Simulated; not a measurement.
# ZrC: what a guessed cell relaxes into

Aim: relax a trial structure of ZrC and see where it ends.

Program: an electronic-structure code. Level of theory: DFT PBE, scalar-relativistic, plane waves, PAW. These are calculated values, not measurements.

## 1. Starting point

The structure is tetragonal, space group P4mm (No. 99). The conventional cell has a = 2.893 Å, b = 2.893 Å, c = 3.767 Å, α = 90.00°, β = 90.00°, γ = 90.00°. Around Zr (site symmetry 4mm) lie 8 C at 2.77 to 2.79 Å and 4 Zr at 2.89 Å. Around C (site symmetry 4mm) lie 8 Zr at 2.77 to 2.79 Å.

Coordinates:

```cif
data_structure
_symmetry_space_group_name_H-M 'P4mm'
_symmetry_Int_Tables_number 99
_cell_length_a 2.8934
_cell_length_b 2.8934
_cell_length_c 3.7674
_cell_angle_alpha 90.000
_cell_angle_beta 90.000
_cell_angle_gamma 90.000
_cell_volume 31.54
loop_
_atom_site_label
_atom_site_type_symbol
_atom_site_symmetry_multiplicity
_atom_site_Wyckoff_symbol
_atom_site_fract_x
_atom_site_fract_y
_atom_site_fract_z
_atom_site_occupancy
Zr1 Zr 1 b 0.50000 0.50000 0.04105 1
C1 C 1 a 0.00000 0.00000 0.53743 1
```

The cell is invented: random cell by space group and Wyckoff sites (P4mm, No. 99). Lengths come from tabulated atomic sizes and are only a guess.

## 2. A first look at the guess

File input.yaml:

```yaml
crystal:
  lattice:
    - [2.89336116, 0.0, 0.0]
    - [0.0, 2.89336116, 0.0]
    - [0.0, 0.0, 3.76736762]
  atoms:
    - { symbol: Zr, position: [0.5, 0.5, 0.0410524] }
    - { symbol: C, position: [0.0, 0.0, 0.5374312] }
basis:
  ecutwfc: 420
kpoints:
  mp_grid: { grid: [6, 6, 4] }
hamiltonian:
  xc: pbe
scf:
  occupations: { method: gaussian, width: 0.1 }
  lower_state_search: "off"
output:
  forces: true
  stress: true
  eigenvalues: true
```

Command:

```console
$ dft run input.yaml --threads 1 --pin off --max-ram 2048MiB --backend cpu --events-out ev --progress --plain --runs-dir out
```

Log, cut to the lines that bear on the results:

```text
Warning: RAYON_NUM_THREADS=1 ignored (pool sized by the plan → 1); use --threads N
[...]
Pseudopotentials: kind: paw
Pseudopotential: Zr, paw, valence charge 12, recommended cutoff 420 eV (normal), Zr.paw
Pseudopotential: C, paw, valence charge 4, recommended cutoff 420 eV (normal), C.paw
Functional definition: PBE
[...]
Crystal: 2 atoms, lattice volume = 31.539 Å³
Basis set: ecut = 420 eV, 625 PW (Γ), exchange–correlation on 40×40×54 points (8 copies of the dense FFT grid, shifted against one another)
Bands: 12, of which v1, the nominal top of the filled ones, is band 8 counted from 1 (7 counted from 0)
Symmetry: 8 space group operations
Space group: P4mm (ITA 99), of the structure as read, at distance tolerance 3.2e-5 Å
k-points: 30 of 144 (time reversal used)
[...]
SCF iter   1: F=—  HF=-4432.744448 eV  |F-HF|=—  |Δ(HF+E_count)|=         —  Δρ=4.90e-3  dr2=1.24e-2  ethr=1.77e-3  ⟨swp⟩=4.9  Hψ=1792  notcnv=0
[...]
SCF iter   7: F=-4432.743825 eV  HF=-4432.743825 eV  |F-HF|=2.84e-8  |Δ(HF+E_count)|=   8.31e-8  Δρ=1.08e-5  dr2=3.95e-8  ethr=6.25e-10  ⟨swp⟩=4.0  Hψ=1180  notcnv=0
[...]
SCF converged after 7 iterations
Free energy (F): -4432.743825 eV
[...]
E sigma→0 (E₀):  -4432.735120 eV
Entropy (-TS):   -0.017411 eV (-8.705 meV/atom)
Fermi energy:    12.410663 eV
[...]
--- Forces (eV/Å), atoms counted from 1 ---
  atom   1  Zr    -0.00000000     0.00000000     0.01928503
  atom   2  C     -0.00000000     0.00000000    -0.01932826
[...]
--- Stress (GPa, compression-positive) ---
       -9.618166       0.000000      -0.000000
        0.000000      -9.618166       0.000000
       -0.000000       0.000000     -53.846708
  P = ⅓ Tr σ = -24.3610 GPa (-243.610 kbar)
--- Band table (eV; the first three rows and the last of 30) ---
  k-point 0: bands = ["-36.9803", "-14.9272", "-14.3511", "-14.3511", "1.0931", "10.1467", "10.3599", "11.0551", "13.9211", "13.9211", "16.0335", "16.0335"]
[...]
```

It took 1.3 s on 1 thread of Intel Xeon Platinum 8375C at 2.90GHz (Ice Lake), shared host; peak memory 0.32 GiB.

From the probe: pressure -24.4 GPa, largest force 0.02 eV/Å, gap on this mesh none (metal). A guess like this is first relaxed loosely on the coarse mesh.

## 3. A loose first relaxation

input.yaml: that of step 2 with these lines changed.

```diff
@@ -21 +21,6 @@
   eigenvalues: true
+relax:
+  adjacent_minimum: "off"
+  f_tol: 0.04
+  max_steps: 70
+  cell: { stress_tol: 0.4 }
```

Command:

```console
$ dft run input.yaml --threads 1 --pin off --max-ram 2048MiB --backend cpu --events-out ev --progress --plain --runs-dir out
```

Log:

```text
Warning: RAYON_NUM_THREADS=1 ignored (pool sized by the plan → 1); use --threads N
Engine: dft, x86_64-unknown-linux-gnu
Pseudopotentials: kind: paw
Pseudopotential: Zr, paw, valence charge 12, recommended cutoff 420 eV (normal), Zr.paw
Pseudopotential: C, paw, valence charge 4, recommended cutoff 420 eV (normal), C.paw
Functional definition: PBE
  parameter kappa = 0.804
  parameter beta = 0.06672455060314922
  exchange = pbe_x(kappa = kappa, mu = beta*pi^2/3)
  correlation = pbe_c(beta = beta)
Crystal: 2 atoms, lattice volume = 31.539 Å³
Basis set: ecut = 420 eV, 625 PW (Γ), exchange–correlation on 40×40×54 points (8 copies of the dense FFT grid, shifted against one another)
Bands: 12, of which v1, the nominal top of the filled ones, is band 8 counted from 1 (7 counted from 0)
Symmetry: 8 space group operations
Space group: P4mm (ITA 99), of the structure as read, at distance tolerance 3.2e-5 Å
k-points: 30 of 144 (time reversal used)
Non-local potential: Zr, projectors of the file, l = 0: 3, l = 1: 2, l = 2: 2, l = 3: 2
Non-local potential: C, projectors of the file, l = 0: 2, l = 1: 2, l = 2: 1
PAW form: soft (Blöchl's): semilocal exchange-correlation on the pseudo side does not see the compensation charge
PAW one-centre angular grid: Zr, 590 points (default); XC on 64 Gauss nodes
PAW one-centre angular grid: C, 110 points (default); XC on 64 Gauss nodes
Initial density: superposition of atomic densities (neutral atoms: chi_scale 0, normalization atom), corrected by the library's trained network
Initial wavefunctions: pseudopotential atomic-orbital guess
Functional: x = pbe(κ = 0.804, μ = 0.2195149727645171), c = pbe(β = 0.06672455060314922)
SCF iter   1: F=—  HF=-4432.744448 eV  |F-HF|=—  |Δ(HF+E_count)|=         —  Δρ=4.90e-3  dr2=1.24e-2  ethr=1.77e-3  ⟨swp⟩=4.9  Hψ=1792  notcnv=0
preconditioner: auto → none  [metal: Δε(μ)=0.053 eV  Ē_g=6.591 eV  σ=0.100 eV  W_gap=0.29  n_scr=6 (ndim 8)  ℏωp=18.7 eV  f_vac=0.000  D(μ)=3.16/eV (n_scr^D=36)  sad-step TF]
SCF iter   2: F=—  HF=-4432.743685 eV  |F-HF|=—  |Δ(HF+E_count)|=   7.63e-4  Δρ=3.28e-3  dr2=6.06e-3  ethr=7.76e-5  ⟨swp⟩=1.0  Hψ=600  notcnv=0
SCF iter   3: F=—  HF=-4432.743821 eV  |F-HF|=—  |Δ(HF+E_count)|=   1.36e-4  Δρ=7.95e-4  dr2=3.55e-4  ethr=3.79e-5  ⟨swp⟩=1.0  Hψ=360  notcnv=0
SCF iter   4: F=—  HF=-4432.743805 eV  |F-HF|=—  |Δ(HF+E_count)|=   1.64e-5  Δρ=3.65e-4  dr2=6.33e-5  ethr=2.22e-6  ⟨swp⟩=1.3  Hψ=374  notcnv=0
SCF iter   5: F=—  HF=-4432.743826 eV  |F-HF|=—  |Δ(HF+E_count)|=   2.13e-5  Δρ=1.18e-4  dr2=6.31e-6  ethr=3.96e-7  ⟨swp⟩=1.0  Hψ=360  notcnv=0
SCF iter   6: F=—  HF=-4432.743825 eV  |F-HF|=—  |Δ(HF+E_count)|=   3.94e-7  Δρ=3.28e-5  dr2=5.37e-7  ethr=3.95e-8  ⟨swp⟩=1.0  Hψ=360  notcnv=0
SCF iter   7: F=-4432.743825 eV  HF=-4432.743825 eV  |F-HF|=2.84e-8  |Δ(HF+E_count)|=   8.31e-8  Δρ=1.08e-5  dr2=3.95e-8  ethr=6.25e-10  ⟨swp⟩=4.0  Hψ=1180  notcnv=0
SCF 1 converged in 7 iterations: F = -4432.743825 eV  dr2 = 3.95e-8
relax step   1: F+E_penalty+E_count = -4432.74382536 eV  Δ(F+E_penalty+E_count) = +0.000e0 eV  max|allowed force component| = 1.931e-2 eV/Å  Δτ_max = 0.0000 Å  P = -24.361 GPa  Ω = 31.539 Å³  (7 SCF iters, dr2 threshold 1.00e-7 eV, accepted)
Crystal: 2 atoms, lattice volume = 29.512 Å³
Basis set: ecut = 420 eV, 575 PW (Γ), exchange–correlation on 40×40×54 points (8 copies of the dense FFT grid, shifted against one another)
Initial density: handed on by an earlier stage of this run
Initial wavefunctions: those handed on with the density
iter 1 solved again at ethr=1.08e-3 eV; its pass at ethr=3.10e-3 eV (dr2=1.72e-1 eV) is discarded
SCF iter   1: F=—  HF=-4433.294642 eV  |F-HF|=—  |Δ(HF+E_count)|=         —  Δρ=1.71e-2  dr2=1.73e-1  ethr=1.08e-3  ⟨swp⟩=1.0  Hψ=2616  notcnv=0
preconditioner: auto → none  [metal: Δε(μ)=0.044 eV  Ē_g=7.034 eV  σ=0.100 eV  W_gap=0.25  n_scr=6 (ndim 8)  ℏωp=19.3 eV  f_vac=0.000  D(μ)=1.40/eV (n_scr^D=14)]
SCF iter   2: F=—  HF=-4433.270182 eV  |F-HF|=—  |Δ(HF+E_count)|=   2.45e-2  Δρ=2.64e-3  dr2=3.18e-3  ethr=1.08e-3  ⟨swp⟩=1.9  Hψ=421  notcnv=0
SCF iter   3: F=—  HF=-4433.269620 eV  |F-HF|=—  |Δ(HF+E_count)|=   5.62e-4  Δρ=9.51e-4  dr2=2.96e-4  ethr=1.99e-5  ⟨swp⟩=1.5  Hψ=431  notcnv=0
SCF iter   4: F=—  HF=-4433.269627 eV  |F-HF|=—  |Δ(HF+E_count)|=   6.99e-6  Δρ=2.07e-4  dr2=5.27e-6  ethr=1.85e-6  ⟨swp⟩=2.5  Hψ=516  notcnv=0
SCF iter   5: F=—  HF=-4433.269650 eV  |F-HF|=—  |Δ(HF+E_count)|=   2.37e-5  Δρ=4.60e-5  dr2=1.23e-6  ethr=3.30e-8  ⟨swp⟩=2.4  Hψ=512  notcnv=0
SCF iter   6: F=-4433.269650 eV  HF=-4433.269650 eV  |F-HF|=8.37e-9  |Δ(HF+E_count)|=   1.34e-7  Δρ=6.06e-6  dr2=1.22e-8  ethr=1.25e-9  ⟨swp⟩=3.0  Hψ=1244  notcnv=0
SCF 2 converged in 6 iterations: F = -4433.269650 eV  dr2 = 1.22e-8
relax step   2: F+E_penalty+E_count = -4433.26965009 eV  Δ(F+E_penalty+E_count) = -5.258e-1 eV  max|allowed force component| = 6.961e-3 eV/Å  Δτ_max = 0.0005 Å  P = -20.993 GPa  Ω = 29.512 Å³  energy of the carried Pulay correction = +2.112e-3 eV  (6 SCF iters, dr2 threshold 2.00e-7 eV, accepted)
Crystal: 2 atoms, lattice volume = 27.749 Å³
Basis set: ecut = 420 eV, 543 PW (Γ), exchange–correlation on 40×40×54 points (8 copies of the dense FFT grid, shifted against one another)
iter 1 solved again at ethr=9.67e-4 eV; its pass at ethr=3.10e-3 eV (dr2=1.55e-1 eV) is discarded
SCF iter   1: F=—  HF=-4433.718928 eV  |F-HF|=—  |Δ(HF+E_count)|=         —  Δρ=1.76e-2  dr2=1.56e-1  ethr=9.67e-4  ⟨swp⟩=1.0  Hψ=2601  notcnv=0
preconditioner: auto → none  [insulator: Δε(μ)=0.120 eV  Ē_g=7.402 eV  σ=0.100 eV  W_gap=0.60  n_scr=6 (ndim 8)  ℏωp=19.9 eV  f_vac=0.000  D(μ)=0.76/eV (n_scr^D=6)  ε∞_Penn≈8.3]
SCF iter   2: F=—  HF=-4433.694363 eV  |F-HF|=—  |Δ(HF+E_count)|=   2.46e-2  Δρ=3.24e-3  dr2=4.95e-3  ethr=9.67e-4  ⟨swp⟩=2.0  Hψ=470  notcnv=0
SCF iter   3: F=—  HF=-4433.693559 eV  |F-HF|=—  |Δ(HF+E_count)|=   8.04e-4  Δρ=7.30e-4  dr2=1.14e-4  ethr=3.10e-5  ⟨swp⟩=1.5  Hψ=415  notcnv=0
SCF iter   4: F=—  HF=-4433.693592 eV  |F-HF|=—  |Δ(HF+E_count)|=   3.23e-5  Δρ=1.75e-4  dr2=6.32e-6  ethr=7.13e-7  ⟨swp⟩=2.4  Hψ=538  notcnv=0
SCF iter   5: F=—  HF=-4433.693594 eV  |F-HF|=—  |Δ(HF+E_count)|=   2.80e-6  Δρ=6.15e-5  dr2=1.96e-6  ethr=3.95e-8  ⟨swp⟩=2.5  Hψ=533  notcnv=0
SCF iter   6: F=-4433.693594 eV  HF=-4433.693594 eV  |F-HF|=1.27e-7  |Δ(HF+E_count)|=   2.90e-7  Δρ=1.86e-5  dr2=1.65e-7  ethr=1.25e-9  ⟨swp⟩=3.0  Hψ=1261  notcnv=0
the search or the solves at the SCF's close seem to have found levels that the self-consistency loop had missed (the run counts 1). By its estimate they hold under 1e-12 electrons; where the run keeps them, the occupations were computed again with them
SCF 3 converged in 6 iterations: F = -4433.693594 eV  dr2 = 1.65e-7
relax step   3: F+E_penalty+E_count = -4433.69359392 eV  Δ(F+E_penalty+E_count) = -4.239e-1 eV  max|allowed force component| = 2.691e-2 eV/Å  Δτ_max = 0.0012 Å  P = -15.702 GPa  Ω = 27.749 Å³  energy of the carried Pulay correction = +4.064e-3 eV  (6 SCF iters, dr2 threshold 2.00e-7 eV, accepted)
[... 12 lines left out ...]
relax step   4: F+E_penalty+E_count = -4433.97423466 eV  Δ(F+E_penalty+E_count) = -2.806e-1 eV  max|allowed force component| = 2.952e-2 eV/Å  Δτ_max = 0.0027 Å  P = -7.466 GPa  Ω = 26.044 Å³  energy of the carried Pulay correction = +6.067e-3 eV  (6 SCF iters, dr2 threshold 2.00e-7 eV, accepted)
[... 12 lines left out ...]
relax step   5: F+E_penalty+E_count = -4434.03630470 eV  Δ(F+E_penalty+E_count) = -6.207e-2 eV  max|allowed force component| = 1.139e-2 eV/Å  Δτ_max = 0.0045 Å  P = +2.895 GPa  Ω = 24.602 Å³  energy of the carried Pulay correction = +7.855e-3 eV  (6 SCF iters, dr2 threshold 2.00e-7 eV, accepted)
[... 12 lines left out ...]
relax step   6: F+E_penalty+E_count = -4434.03962252 eV  Δ(F+E_penalty+E_count) = -3.318e-3 eV  max|allowed force component| = 2.858e-5 eV/Å  Δτ_max = 0.0011 Å  P = -1.531 GPa  Ω = 25.167 Å³  energy of the carried Pulay correction = +7.131e-3 eV  (6 SCF iters, dr2 threshold 2.00e-7 eV, accepted)
[... 12 lines left out ...]
relax step   7: F+E_penalty+E_count = -4434.04141344 eV  Δ(F+E_penalty+E_count) = -1.791e-3 eV  max|allowed force component| = 4.207e-4 eV/Å  Δτ_max = 0.0000 Å  P = +0.053 GPa  Ω = 24.956 Å³  energy of the carried Pulay correction = +7.407e-3 eV  (6 SCF iters, dr2 threshold 2.00e-7 eV, accepted)
[... 12 lines left out ...]
relax step   8: F+E_penalty+E_count = -4434.04149257 eV  Δ(F+E_penalty+E_count) = -7.913e-5 eV  max|allowed force component| = 6.415e-4 eV/Å  Δτ_max = 0.0000 Å  P = +0.005 GPa  Ω = 24.963 Å³  energy of the carried Pulay correction = +7.397e-3 eV  (6 SCF iters, dr2 threshold 2.00e-7 eV, accepted)
Basis set: ecut = 420 eV, 479 PW (Γ), exchange–correlation on 40×40×48 points (8 copies of the dense FFT grid, shifted against one another)
Initial wavefunctions: pseudopotential atomic-orbital guess (no wavefunctions were taken with the density)
iter 1 solved again at ethr=5.06e-8 eV; its pass at ethr=3.10e-3 eV (dr2=8.09e-6 eV) is discarded
SCF iter   1: F=—  HF=-4434.038587 eV  |F-HF|=—  |Δ(HF+E_count)|=         —  Δρ=3.79e-4  dr2=6.73e-6  ethr=5.06e-8  ⟨swp⟩=3.2  Hψ=2852  notcnv=0
preconditioner: auto → none  [metal: Δε(μ)=0.039 eV  Ē_g=17.544 eV  σ=0.100 eV  W_gap=0.22  n_scr=6 (ndim 8)  ℏωp=27.8 eV  f_vac=0.000  D(μ)=1.81/eV (n_scr^D=18)]
SCF iter   2: F=—  HF=-4434.038607 eV  |F-HF|=—  |Δ(HF+E_count)|=   1.98e-5  Δρ=1.86e-4  dr2=1.01e-6  ethr=4.21e-8  ⟨swp⟩=2.0  Hψ=441  notcnv=0
SCF iter   3: F=—  HF=-4434.038610 eV  |F-HF|=—  |Δ(HF+E_count)|=   3.63e-6  Δρ=2.83e-5  dr2=3.25e-8  ethr=6.32e-9  ⟨swp⟩=2.1  Hψ=483  notcnv=0
SCF iter   4: F=—  HF=-4434.038611 eV  |F-HF|=—  |Δ(HF+E_count)|=   1.01e-7  Δρ=4.26e-6  dr2=2.99e-9  ethr=2.03e-10  ⟨swp⟩=2.2  Hψ=518  notcnv=0
iter 5 did not close the SCF: its close was put off for the readings that it lacked (scf_convergence_deferred on its scf_iter line)
SCF iter   5: F=-4434.038611 eV  HF=-4434.038611 eV  |F-HF|=7.28e-12  |Δ(HF+E_count)|=  8.05e-10  Δρ=5.26e-7  dr2=3.11e-11  ethr=1.87e-11  ⟨swp⟩=2.5  Hψ=560  notcnv=0
SCF iter   6: F=-4434.038611 eV  HF=-4434.038611 eV  |F-HF|=0.00e0  |Δ(HF+E_count)|=  1.55e-11  Δρ=9.82e-8  dr2=1.09e-12  ethr=1.00e-12  ⟨swp⟩=2.0  Hψ=1035  notcnv=0
SCF 9 converged in 6 iterations: F = -4434.038611 eV  dr2 = 1.09e-12
relax step   9: F+E_penalty+E_count = -4434.03861053 eV  Δ(F+E_penalty+E_count) = +2.882e-3 eV  max|allowed force component| = 6.402e-4 eV/Å  Δτ_max = 0.0000 Å  P = -0.127 GPa  Ω = 24.963 Å³  stress off target by 1.44e-1 GPa  SCF on the basis re-selected at this cell (its energy is not comparable with the rows above)  (6 SCF iters)
basis re-selected at this cell: Δ(F+E_penalty+E_count) = +2.882e-3 eV, ΔP = -0.132 GPa vs the last step (what re-selecting the basis moved, of the pressure what is left beyond the Pulay correction that the steps carried, after the strain that the cell walked since its last selection, with what the two solves' SCF thresholds leave and, on support functions, any second-order correction that the steps lacked; it is no measure of the basis error at this ecutwfc). The dense FFT grid was sized anew with the basis: this SCF ran on 20×20×24 points, the steps before it on 20×20×27, so part of this shift can come from that change (see relax.cell in the input reference). This SCF's stress stands 1.44e-1 GPa from its target on what of the cell is left free (relax.cell.stress_tol is 4.00e-1 GPa) and its largest allowed force component is 6.40e-4 eV/Å (relax.f_tol is 4.00e-2 eV/Å): within both
SCF converged after 6 iterations
Free energy (F): -4434.038611 eV
Harris-Foulkes:  -4434.038611 eV  (|F-HF|=0.00e0)
Internal energy: -4434.029576 eV  (E = F + TS)
E sigma→0 (E₀):  -4434.034093 eV
Entropy (-TS):   -0.009034 eV (-4.517 meV/atom)
Fermi energy:    16.018252 eV
--- Per-component energies (eV) ---
  E_band       = -35.049821
  E_kinetic    = 421.208858
  E_local      = -557.952587  (includes V_loc(G=0)·N_el)
  E_nonlocal   = 106.121285
  E_hartree    = 166.545837
  E_xc         = -210.665409
  E_vxc        = -251.843827  (∫ρ·V_xc dr)
  E_paw        = -3052.226495  (= ΣΔE_a)
  E_vpaw       = -85.675261  (= ΣTr[D̂ρ^β])
  E_aug_tail   = 0.000031  (compensation charges beyond the density's cutoff)
  E_ewald      = -1307.061096
  E_smearing   = -0.009034  (= −TS)
  E_closure    = 0.000000  (closes the sum)
  Σ components = -4434.038611   (vs F -4434.038611, Δ=0.00e0)
--- Forces (eV/Å), atoms counted from 1 ---
  atom   1  Zr     0.00000000     0.00000000     0.00064016
  atom   2  C     -0.00000000     0.00000000    -0.00064016
  max |Σ_I F_I| component: 1.40e-9 eV/Å
--- Stress (GPa, compression-positive) ---
       -0.118547      -0.000000       0.000000
       -0.000000      -0.118547      -0.000000
        0.000000      -0.000000      -0.143705
  P = ⅓ Tr σ = -0.1269 GPa (-1.269 kbar)
--- Band table (eV; the first three rows and the last of 30) ---
  k-point 0: bands = ["-32.6934", "-10.3635", "-10.0324", "-10.0324", "4.0076", "13.9253", "13.9568", "16.3293", "17.3479", "17.3479", "20.9466", "20.9466"]
  k-point 1: bands = ["-32.6516", "-10.8267", "-9.9932", "-9.9932", "5.0143", "12.3086", "14.2745", "16.0844", "16.0844", "17.8145", "21.8314", "22.4573"]
  k-point 2: bands = ["-32.6093", "-11.2554", "-9.9536", "-9.9536", "6.4436", "10.2126", "14.6774", "15.2226", "15.2226", "20.8342", "21.9829", "23.7824"]
  k-point 29: bands = ["-32.2570", "-11.1390", "-11.1390", "-10.7287", "8.5512", "10.4787", "10.6312", "10.6312", "23.0864", "24.1456", "24.2372", "24.3540"]
--- Relaxed structure (8 steps of the walk, 8 accepted, 1 SCFs on fresh bases) ---
  F+E_penalty+E_count = -4434.03861053 eV   max|allowed force component| = 6.402e-4 eV/Å   (the final SCF, on the basis selected at the relaxed cell)
  cell:  # Å, volume = 24.9629 Å³
    - [2.848769512179955, 4.409290471068471e-35, 1.7262372194233065e-32]
    - [4.409290471068471e-35, 2.848769512179955, 0.0]
    - [2.2476869790061742e-32, 0.0, 3.0759529674370523]
  atoms:
    - { symbol: Zr, position: [0.5, 0.5, 0.039224413349726435] }
    - { symbol: C, position: [2.0801174631819335e-36, 0.0, 0.5392591866502736] }
```

Run time: 12 s. Hardware: 1 thread of Intel Xeon Platinum 8375C at 2.90GHz (Ice Lake), shared host; peak memory 0.34 GiB.

The steps of the relaxation:

| step | E - E(step 1) (eV/cell) | largest force component (eV/Å) | pressure (GPa) | volume (Å³) |
| --- | --- | --- | --- | --- |
| 1 | 0.0000 | 0.0193 | -24.36 | 31.54 |
| 2 | -0.5258 | 0.0070 | -20.99 | 29.51 |
| 3 | -0.9498 | 0.0269 | -15.70 | 27.75 |
| 4 | -1.2304 | 0.0295 | -7.47 | 26.04 |
| 5 | -1.2925 | 0.0114 | 2.90 | 24.60 |
| 6 | -1.2958 | 0.0000 | -1.53 | 25.17 |
| 7 | -1.2976 | 0.0004 | 0.05 | 24.96 |
| 8 | -1.2977 | 0.0006 | 0.00 | 24.96 |
| 9 | -1.2948 | 0.0006 | -0.13 | 24.96 |

Step 1 is the start. Step 9 repeats the geometry before it on a plane-wave basis chosen anew for that cell, so its energy need not be comparable with the rows above.

|  | before | after | change |
| --- | --- | --- | --- |
| a (Å) | 2.893 | 2.849 | -1.5 % |
| b (Å) | 2.893 | 2.849 | -1.5 % |
| c (Å) | 3.767 | 3.076 | -18.4 % |
| volume (Å³/atom) | 15.77 | 12.48 | -20.8 % |
| shortest distance (Å) | 2.772 | 2.534 | -8.6 % |
| space group (0.01 Å) | P4mm | P4/mmm | changed |

## 4. Coarse relaxation, continued

The end of the coarse run is made exact in the group found at a tolerance of 0.06 Å and reduced to its primitive cell.

File input.yaml:

```yaml
crystal:
  lattice:
    - [2.8487695122, 0.0, 0.0]
    - [0.0, 2.8487695122, 0.0]
    - [0.0, 0.0, 3.0759529674]
  atoms:
    - { symbol: Zr, position: [0.5, 0.5, 0.0] }
    - { symbol: C, position: [0.0, 0.0, 0.5] }
basis:
  ecutwfc: 420
kpoints:
  mp_grid: { grid: [6, 6, 6] }
hamiltonian:
  xc: pbe
scf:
  occupations: { method: gaussian, width: 0.1 }
  lower_state_search: "off"
output:
  forces: true
  stress: true
  eigenvalues: true
relax:
  adjacent_minimum: "off"
  f_tol: 0.04
  max_steps: 70
  cell: { stress_tol: 0.4 }
```

Command:

```console
$ dft run input.yaml --threads 1 --pin off --max-ram 2048MiB --backend cpu --events-out ev --progress --plain --runs-dir out
```

Log, cut to the lines that bear on the results:

```text
[...]
relax step   5: F+E_penalty+E_count = -4434.03523643 eV  Δ(F+E_penalty+E_count) = -1.134e-4 eV  max|allowed force component| = 1.869e-29 eV/Å  Δτ_max = 0.0000 Å  P = -0.029 GPa  Ω = 24.904 Å³  stress off target by 5.94e-2 GPa  SCF on the basis re-selected at this cell (its energy is not [...]
SCF converged after 7 iterations
Free energy (F): -4434.035236 eV
[...]
E sigma→0 (E₀):  -4434.029570 eV
Entropy (-TS):   -0.011332 eV (-5.666 meV/atom)
Fermi energy:    15.976167 eV
[...]
--- Forces (eV/Å), atoms counted from 1 ---
  atom   1  Zr    -0.00000000     0.00000000     0.00000000
  atom   2  C      0.00000000    -0.00000000     0.00000000
[...]
--- Stress (GPa, compression-positive) ---
       -0.059385       0.000000       0.000000
        0.000000      -0.059385       0.000000
        0.000000       0.000000       0.032843
  P = ⅓ Tr σ = -0.0286 GPa (-0.286 kbar)
--- Band table (eV; the first three rows and the last of 40) ---
  k-point 0: bands = ["-32.6858", "-10.2513", "-10.0974", "-10.0974", "4.0918", "13.9703", "13.9924", "16.7882", "17.2518", "17.2518", "21.0620", "21.0620"]
[...]
--- Relaxed structure (4 steps of the walk, 4 accepted, 1 SCFs on fresh bases) ---
  F+E_penalty+E_count = -4434.03523643 eV   max|allowed force component| = 1.869e-29 eV/Å   (the final SCF, on the basis selected at the relaxed cell)
  cell:  # Å, volume = 24.9041 Å³
    - [2.886980098502908, -9.386485869593667e-35, 0.0]
    - [-9.386485869593667e-35, 2.886980098502908, 0.0]
    - [0.0, 0.0, 2.988020724758149]
  atoms:
    - { symbol: Zr, position: [0.5, 0.5, 0.0] }
    - { symbol: C, position: [1.6903070038087227e-34, 1.0295115178936058e-84, 0.5000000000000001] }
```

It took 5.2 s on 1 thread of Intel Xeon Platinum 8375C at 2.90GHz (Ice Lake), shared host; peak memory 0.34 GiB.

(Continued in part 2 of 2.)
